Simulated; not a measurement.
# Tl18TeS8 (Carlinite): the cost of one run

Computed with an electronic-structure code (DFT, PBE, plane-wave PAW, default files, scalar-relativistic, as far as a step names no other, unless a step's input says otherwise).

## (1) Starting point

The structure is trigonal, space group R3 (No. 146). Conventional cell: a = 12.150 Å, b = 12.150 Å, c = 18.190 Å, α = 90.00°, β = 90.00°, γ = 120.00°. Tl (site symmetry 1) is surrounded by 3 S at 2.80 to 3.00 Å. Tl (site symmetry 1) has 3 S at 2.84 to 3.03 Å as nearest neighbours. Tl (site symmetry 1) is surrounded by 1 Te at 2.85 Å and 2 S at 2.86 to 3.09 Å. Around Tl (site symmetry 1) lie 3 S at 2.82 to 3.02 Å. Tl (site symmetry 1) is surrounded by 3 S at 2.82 to 2.97 Å. Tl (site symmetry 1) has 2 S at 2.84 to 2.99 Å and 1 Te at 2.97 Å as nearest neighbours. S (site symmetry 3) is surrounded by 6 Tl at 2.82 to 3.00 Å. S (site symmetry 3) has 6 Tl at 2.84 to 2.97 Å as nearest neighbours. Only part of the 11 independent sites is listed.

Structure file:

```
CELL_PARAMETERS angstrom
6.07500 3.50740 6.06333
-6.07500 3.50740 6.06333
0.00000 -7.01481 6.06333
ATOMIC_POSITIONS crystal
Tl 0.04760 0.99920 0.71890
Tl 0.71890 0.04760 0.99920
Tl 0.99920 0.71890 0.04760
Tl 0.37160 0.34110 0.99660
Tl 0.99660 0.37160 0.34110
Tl 0.34110 0.99660 0.37160
Tl 0.70730 0.66620 0.32890
Tl 0.32890 0.70730 0.66620
Tl 0.66620 0.32890 0.70730
Tl 0.34530 0.96990 0.99860
Tl 0.99860 0.34530 0.96990
Tl 0.96990 0.99860 0.34530
Tl 0.62450 0.29350 0.33580
Tl 0.33580 0.62450 0.29350
Tl 0.29350 0.33580 0.62450
Tl 0.95620 0.62620 0.67260
Tl 0.67260 0.95620 0.62620
Tl 0.62620 0.67260 0.95620
S 0.03650 0.03650 0.03650
S 0.30783 0.30783 0.30783
Te 0.64057 0.64057 0.64057
S 0.02940 0.68740 0.36390
S 0.36390 0.02940 0.68740
S 0.68740 0.36390 0.02940
S 0.97920 0.30420 0.65660
S 0.65660 0.97920 0.30420
S 0.30420 0.65660 0.97920
```

Atom 21 of the input is the impurity.

## (2) Gradients at the starting positions

input.yaml reads:

```yaml
crystal:
  lattice:
    - [6.075, 3.5074028853, 6.0633333333]
    - [-6.075, 3.5074028853, 6.0633333333]
    - [0.0, -7.0148057707, 6.0633333333]
  atoms:
    - { symbol: Tl, position: [0.0476, 0.9992, 0.7189] }
    - { symbol: Tl, position: [0.7189, 0.0476, 0.9992] }
    - { symbol: Tl, position: [0.9992, 0.7189, 0.0476] }
    - { symbol: Tl, position: [0.3716, 0.3411, 0.9966] }
    - { symbol: Tl, position: [0.9966, 0.3716, 0.3411] }
    - { symbol: Tl, position: [0.3411, 0.9966, 0.3716] }
    - { symbol: Tl, position: [0.7073, 0.6662, 0.3289] }
    - { symbol: Tl, position: [0.3289, 0.7073, 0.6662] }
    - { symbol: Tl, position: [0.6662, 0.3289, 0.7073] }
    - { symbol: Tl, position: [0.3453, 0.9699, 0.9986] }
    - { symbol: Tl, position: [0.9986, 0.3453, 0.9699] }
    - { symbol: Tl, position: [0.9699, 0.9986, 0.3453] }
    - { symbol: Tl, position: [0.6245, 0.2935, 0.3358] }
    - { symbol: Tl, position: [0.3358, 0.6245, 0.2935] }
    - { symbol: Tl, position: [0.2935, 0.3358, 0.6245] }
    - { symbol: Tl, position: [0.9562, 0.6262, 0.6726] }
    - { symbol: Tl, position: [0.6726, 0.9562, 0.6262] }
    - { symbol: Tl, position: [0.6262, 0.6726, 0.9562] }
    - { symbol: S, position: [0.0365, 0.0365, 0.0365] }
    - { symbol: S, position: [0.3078333333, 0.3078333333, 0.3078333333] }
    - { symbol: Te, position: [0.6405666667, 0.6405666667, 0.6405666667] }
    - { symbol: S, position: [0.0294, 0.6874, 0.3639] }
    - { symbol: S, position: [0.3639, 0.0294, 0.6874] }
    - { symbol: S, position: [0.6874, 0.3639, 0.0294] }
    - { symbol: S, position: [0.9792, 0.3042, 0.6566] }
    - { symbol: S, position: [0.6566, 0.9792, 0.3042] }
    - { symbol: S, position: [0.3042, 0.6566, 0.9792] }
kpoints:
  mp_grid: { grid: [2, 2, 2] }
scf:
  occupations: { method: fermi_dirac, width: 0.01 }
hamiltonian:
  xc: pbe
  pseudopotentials: { kind: paw }
output:
  forces: true
  stress: true
  populations: true
  efg: { quadrupole_moments_barn: { S: -0.0694 }, contact_densities: true }
  write_density: true
  write_potential: true
  elf: true
  volumetric_format: npy
```

On the command line:

```console
$ dft run input.yaml --threads 1 --pin off --max-ram 3072MiB --backend cpu --events-out ev --progress --plain --runs-dir out
```

What time and memory should one allow on 1 thread of Arm Neoverse V1, shared host?

About 76 s, with a peak of 1.2 GiB.
